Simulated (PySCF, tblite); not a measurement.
# C₄H₅BrGeO: geometry, infrared bands and NMR shifts

Wanted: the infrared bands and NMR shifts of C₄H₅BrGeO (`O=[C]1CC(Br)=[CH][GeH2]1`), by calculation.

Computed with tblite 0.8.0 and PySCF 2.14.0, with density-fitted response routines of our own, on a single molecule in the gas phase. Atoms count from 0, in the outputs and in this text.

**1. The starting structure**

12 atoms, charge 0, multiplicity 1; geometry from: force field or distance geometry start.

Bonds of the start (Å): O0–C1 1.23, C1–C2 1.50, C2–C3 1.52, C3–Br4 1.90, C3–C5 1.34, C5–Ge6 1.89, Ge6–C1 1.89, C2–H7 1.11, C2–H8 1.11, C5–H9 1.08, Ge6–H10 1.55, Ge6–H11 1.55.

**2. Relaxing the molecule with GFN2-xTB**

What the job is given:

```
{"job": {"kind": "relax", "xc": "GFN2-xTB", "basis": "xTB"}, "charge": 0, "multiplicity": 1}
O     -0.630300    -2.377900     0.563200
C     -0.346900    -1.218600     0.283700
C      1.027500    -0.826500    -0.179400
C      0.994700     0.678100    -0.418100
Br     2.553200     1.586700    -1.019700
C     -0.147100     1.331000    -0.169800
Ge    -1.561000     0.223700     0.434600
H      1.784300    -1.070100     0.591000
H      1.259900    -1.347400    -1.132900
H     -0.246800     2.401900    -0.299900
H     -2.722100     0.114700    -0.588700
H     -1.964200     0.503800     1.909900
```

Started as:

```sh
$ OMP_NUM_THREADS=1 python probes_run.py task.json out
```

This one command runs all jobs of the session in turn.

Log:

```text
step      E/eV     max force
  0    -574.50276    3.163
  1    -574.62102    3.291
  2    -574.70247    0.709
  3    -574.73207    0.549
  4    -574.78934    0.584
  5    -574.80730    0.468
  6    -574.82324    0.293
  7    -574.82991    0.272
  8    -574.83683    0.266
  9    -574.84226    0.231
 10    -574.84617    0.151
 11    -574.84893    0.153
 12    -574.85060    0.113
 13    -574.85162    0.078
 14    -574.85230    0.064
 15    -574.85276    0.057
 16    -574.85303    0.040
 17    -574.85321    0.038
 18    -574.85335    0.036
 19    -574.85346    0.032
 20    -574.85352    0.026
 21    -574.85355    0.015
 22    -574.85357    0.014
 23    -574.85360    0.014
 24    -574.85362    0.020
 25    -574.85365    0.019
 26    -574.85367    0.011
 27    -574.85368    0.011
 28    -574.85369    0.009
```

The steps of the relaxation:

```tsv
step	energy from step 0 (eV)	largest force (eV/Å)
0	0.0000	3.1629
1	-0.1183	3.2909
2	-0.1997	0.7093
3	-0.2293	0.5492
4	-0.2866	0.5838
5	-0.3045	0.4679
6	-0.3205	0.2926
7	-0.3272	0.2723
8	-0.3341	0.2664
9	-0.3395	0.2312
10	-0.3434	0.1510
11	-0.3462	0.1529
12	-0.3478	0.1130
13	-0.3489	0.0775
14	-0.3495	0.0645
15	-0.3500	0.0568
16	-0.3503	0.0400
17	-0.3505	0.0383
18	-0.3506	0.0356
19	-0.3507	0.0319
20	-0.3508	0.0262
21	-0.3508	0.0150
22	-0.3508	0.0139
23	-0.3508	0.0136
24	-0.3509	0.0199
25	-0.3509	0.0193
26	-0.3509	0.0108
27	-0.3509	0.0110
28	-0.3509	0.0086
```

Distances of close pairs at the start and the end, largest changes first:

```tsv
bond	before (Å)	after (Å)	change (Å)
C1–Ge6	1.891	2.015	+0.124
C5–Ge6	1.895	1.950	+0.055
Ge6–H11	1.555	1.501	-0.054
Ge6–H10	1.552	1.501	-0.050
C2–C3	1.524	1.493	-0.030
O0–C1	1.226	1.198	-0.027
C3–Br4	1.902	1.919	+0.018
C2–H8	1.111	1.095	-0.016
```

The final coordinates are the input of the step that follows.

**3. Infrared spectrum with GFN2-xTB**

What the job is given:

```
{"job": {"kind": "ir", "xc": "GFN2-xTB", "basis": "xTB"}, "charge": 0, "multiplicity": 1}
O     -0.513550    -2.486956     0.541457
C     -0.312563    -1.330559     0.300333
C      1.020458    -0.794797    -0.186108
C      0.946967     0.681943    -0.395501
Br     2.574766     1.489245    -1.014359
C     -0.155038     1.384442    -0.172638
Ge    -1.591926     0.219883     0.444940
H      1.795613    -1.047091     0.544903
H      1.295369    -1.307398    -1.113811
H     -0.190316     2.449273    -0.329161
H     -2.782106     0.191598    -0.469293
H     -2.086476     0.549732     1.823213
```

Log:

```text
mode    cm-1     km/mol
  1      40.3      9.12
  2     122.6      0.44
  3     189.1      4.51
  4     223.1      1.92
  5     285.0     10.34
  6     309.5      8.78
  7     373.5      5.20
  8     392.2      7.83
  9     484.1     32.19
 10     534.9    130.13
 11     544.3      0.04
 12     569.3     39.11
 13     657.3     22.50
 14     746.1     61.35
 15     778.8     27.77
 16     821.8    274.53
 17     854.8      2.31
 18     993.7     13.43
 19    1009.3     99.50
 20    1094.8      0.69
 21    1165.7     38.82
 22    1264.5     55.71
 23    1397.4     26.88
 24    1625.1    143.17
 25    1766.3    301.15
 26    1962.1    211.69
 27    2019.5    394.76
 28    2930.7      1.06
 29    2954.7      8.48
 30    3098.3     18.34
```

The strongest bands and the atoms that carry them (share of the mass-weighted mode):

```tsv
cm⁻¹	km/mol	atoms
535	130.1	H10 35 %, H11 34 %, C1 12 %
746	61.4	C3 39 %, C5 23 %, C2 13 %
822	274.5	H10 48 %, H11 48 %
1009	99.5	C1 52 %, C2 32 %
1625	143.2	C3 56 %, C5 40 %
1766	301.1	C1 59 %, O0 40 %
1962	211.7	H10 50 %, H11 49 %
2020	394.8	H11 50 %, H10 49 %
```

**4. NMR shieldings: PBE0/pcSseg-1**

The job, as its differences from that of step 3:

```diff
@@ -1,2 +1,2 @@
-{"job": {"kind": "ir", "xc": "GFN2-xTB", "basis": "xTB"}, "charge": 0, "multiplicity": 1}
+{"job": {"kind": "nmr", "xc": "PBE0", "basis": "pcSseg-1"}, "charge": 0, "multiplicity": 1}
 O     -0.513550    -2.486956     0.541457
```

Method: GIAO PBE0/pcSseg-1 NMR shielding, non-relativistic, gas phase.

Log:

```text
coarse grid: 53008 points
cycle   1  E = -4880.2610654163  dE = -7.811e-01  |g| = 1.325e+00  |ddm| = 3.684e+00
cycle   2  E = -4879.7342017351  dE =  5.269e-01  |g| = 1.992e+00  |ddm| = 2.613e+00
cycle   3  E = -4880.3786192272  dE = -6.444e-01  |g| = 5.521e-01  |ddm| = 2.338e+00
cycle   4  E = -4880.4319264902  dE = -5.331e-02  |g| = 1.343e-01  |ddm| = 4.706e-01
cycle   5  E = -4880.4342466695  dE = -2.320e-03  |g| = 3.470e-02  |ddm| = 1.275e-01
cycle   6  E = -4880.4344917998  dE = -2.451e-04  |g| = 1.230e-02  |ddm| = 4.489e-02
cycle   7  E = -4880.4345280544  dE = -3.625e-05  |g| = 3.728e-03  |ddm| = 1.462e-02
cycle   8  E = -4880.4345304768  dE = -2.422e-06  |g| = 1.190e-03  |ddm| = 3.663e-03
final grid: 109016 points
cycle   9  E = -4880.4344909904  dE =  7.179e-07  |g| = 2.214e-03  |ddm| = 3.263e-03
cycle  10  E = -4880.4344881102  dE =  2.880e-06  |g| = 4.305e-03  |ddm| = 5.354e-03
cycle  11  E = -4880.4344920467  dE = -3.936e-06  |g| = 2.270e-04  |ddm| = 3.463e-03
cycle  12  E = -4880.4344920585  dE = -1.185e-08  |g| = 5.766e-05  |ddm| = 2.300e-04
cycle  13  E = -4880.4344920592  dE = -6.330e-10  |g| = 7.375e-06  |ddm| = 5.123e-05
converged SCF energy = -4880.4344920592

GIAO shielding tensors (ppm)
atom      isotropic    diamagn.    paramagn.     s11        s22        s33       span
  0 O     -499.815     397.428    -897.243  -1384.951   -473.544    359.050   1744.001
  1 C      -53.464     250.696    -304.159   -135.451    -89.119     64.179    199.630
  2 C      126.911     251.186    -124.275    110.575    112.483    157.676     47.101
  3 C       29.192     256.060    -226.868    -81.313     71.511     97.377    178.690
  4 Br    1868.372    3121.174   -1252.801   1287.579   1493.468   2824.069   1536.491
  5 C       49.373     255.448    -206.075    -52.693     55.907    144.903    197.596
  6 Ge    1539.896    2753.878   -1213.982   1442.788   1483.449   1693.452    250.664
  7 H       28.490      28.728      -0.238     24.706     28.591     32.172      7.466
  8 H       28.489      28.724      -0.235     24.699     28.596     32.170      7.471
  9 H       24.713      30.461      -5.747     22.235     22.924     28.981      6.746
 10 H       27.191      27.844      -0.654     21.066     21.854     38.653     17.587
 11 H       27.192      27.847      -0.655     21.066     21.857     38.653     17.587
```

Wall time 75 s (1 thread of Arm Neoverse N1, shared host); peak memory 0.8 GiB.

The references, computed at this level on geometries of the same kind, shield at (ppm): ¹H TMS 31.72, ¹³C TMS 186.9, ¹⁷O H2O 336.1, ⁷³Ge GeMe4 1331, ⁷⁹Br HBr 2622. Their shielding less the atom's gives the shift. The references are single molecules in the gas phase, so shifts against H2O, NH3, PH3, H3PO4 or CFCl3 are not on the usual liquid scales and can be off by tens of ppm. Atoms listed in one row are averaged.

```tsv
atoms	environment	σ (ppm)	δ (ppm)
C1	carbonyl carbon	-53.5	240.4
C3	fully substituted alkene carbon	29.2	157.7
C5	alkene CH	49.4	137.6
C2	sp3 CH2 α to a carbonyl	126.9	60.0
H9	hydrogen on an alkene CH	24.71	7.00
H10, H11	hydrogen on a germanium bonded to 2 C, in a 5-membered ring	27.19	4.53
H7, H8	hydrogen on an sp3 CH2 α to a carbonyl	28.49	3.23
O0	carbonyl oxygen	-499.8	835.9
Br4	bromine bonded to C	1868	754
Ge6	germanium bonded to 2 C, 2 H, in a 5-membered ring	1540	-209
```

The run also stored atomic charges by several schemes (e):

```tsv
atoms	Mulliken	IAO	Hirshfeld	ESP fit
O0	-0.32	-0.36	-0.22	-0.46
C1	-0.02	0.20	0.10	0.48
C2	-0.06	-0.33	-0.09	-0.16
C3	-0.25	-0.03	0.01	-0.17
Br4	-0.09	-0.01	-0.02	-0.04
C5	-0.28	-0.42	-0.16	-0.21
Ge6	0.54	0.56	0.33	0.25
```

Mayer bond orders: O0–C1 1.99, C1–C2 0.91, C2–C3 0.98, C3–Br4 1.04, C3–C5 1.79, C5–Ge6 0.86, Ge6–C1 0.81.

Ring of atoms C1, C2, C3, C5, Ge6: NICS(0) 3.8, NICS(1) -0.9, NICS(1)zz 0.7 ppm (means of both faces).

The fields below are evaluated on a grid from the run's orbitals.

Frontier orbitals at PBE0/pcSseg-1, with the share of their density that lies nearest to each atom:

```tsv
orbital	energy (eV)	lies on
HOMO	-7.04	O0 47 %; C1 14 %; Ge6 13 %
LUMO	-1.56	C1 43 %; O0 27 %
```

ELF in a plane through or near 8 of the atoms.

Ten even steps from ' ' (0.00) to '@' (1.00):
```
                                                        
                                                        
                            ....                        
                        --**####**==::                  
                      ..==%%@@%%%%%%**--                
                        ..####****%%**::                
                ..::::....--##%%##--                    
                ==++**==##%%%%..**++....                
                ==**::**==@@++%%@@##==--::..            
      ..::::..  ..--**####::..++::--==::::::..          
    ..++##%%##==::==**==++::..--..**++++::--..          
    ::**%%##==--**%%----==##++%%**......--::..          
    ::**##--****::##****%%--##**%%++--::::..            
    ..--**::==++--**::..--##%%##++::..                  
      ..++##%%%%%%##..  ++@@@@@@##                      
        --**##%%##**    ++@@@@@@%%                      
          ::==++==::    ..##@@**::                      
                                                        
                                                        
                                                        
```
The map spans 10.7 Å across and 10.3 Å up, centred on the molecule. Atoms in the plane (x, y in Å): O0 (0.6, 2.5), C1 (0.4, 1.4), C2 (-1.0, 0.8), C3 (-1.0, -0.7), Br4 (-2.7, -1.6), C5 (0.1, -1.4), Ge6 (1.7, -0.2), H9 (0.1, -2.5).

log10 of the density (e/Å³) in the same plane.

Ten even steps from '0' (-4.0) to '9' (2.1):
```
0000000000000000000000000000
0000000000000111110000000000
0000000000012333322100000000
0000000000123455543210000000
0000000112234577764320000000
0000001223344679764421000000
0000012344555677654322110000
0000123455666687654433221000
0001223456797666665543321000
0112334455666556677654432100
0223455555676656699865432100
1234566666687666666654432100
1234678966666796655544322100
1234568866555666544332221000
0234556655445665533221110000
0123445544334555432110000000
0012233333223333321000000000
0000112211111111100000000000
0000000000000000000000000000
0000000000000000000000000000
```
The map spans 10.7 Å across and 10.3 Å up, centred on the molecule. Atoms in the plane (x, y in Å): O0 (0.6, 2.5), C1 (0.4, 1.4), C2 (-1.0, 0.8), C3 (-1.0, -0.7), Br4 (-2.7, -1.6), C5 (0.1, -1.4), Ge6 (1.7, -0.2), H9 (0.1, -2.5).

On the surface of density 0.002 e/bohr³ the electrostatic potential runs from -1.33 V near O0 to 1.30 V near Ge6.

**5. Summary of results**

```
                                                              quantity                          value
                             strongest single infrared mode (GFN2-xTB)          2020 cm⁻¹, 395 km/mol
                                          zero-point energy (GFN2-xTB)                  44.6 kcal/mol
                                ¹³C shifts against TMS (PBE0/pcSseg-1)  240.4, 157.7, 137.6, 60.0 ppm
¹H shifts against TMS (PBE0/pcSseg-1, means over atoms taken as alike)           7.00, 4.53, 3.23 ppm
                                ¹⁷O shifts against H2O (PBE0/pcSseg-1)                      835.9 ppm
                               ⁷⁹Br shifts against HBr (PBE0/pcSseg-1)                        754 ppm
                             ⁷³Ge shifts against GeMe4 (PBE0/pcSseg-1)                       -209 ppm
                                 surface potential, least and greatest             -1.33 V and 1.30 V
```

Relaxing lowered the energy by 0.351 eV in 28 steps; the close pair that moved most is C1–Ge6, from 1.891 to 2.015 Å. All 30 modes are real, so the xTB geometry is a minimum. The strongest single mode, at 2020 cm⁻¹, moves mainly H11 and H10. GFN2-xTB is a fitted tight-binding method: band positions and strengths are rough. Its intensities can rank the bands wrongly. C3 stands next to heavy halogen, whose spin-orbit shielding this run leaves out, so the computed shift lies too far downfield, most of all for carbon beside Br or I. The most deshielded hydrogen is H9 (hydrogen on an alkene CH), at 7.00 ppm: attached to an sp2 carbon and in the plane of the double bond. At PBE0/pcSseg-1: The widest tensor belongs to O0: span 1744 ppm, with a paramagnetic part of -897 ppm. At PBE0/pcSseg-1, counted by nearest atom on the grid, the HOMO lies on O0 47 %; C1 14 %, the LUMO on C1 43 %; O0 27 %. Spin-orbit coupling is left out, which matters for shieldings and couplings at and beside the heavy atoms.
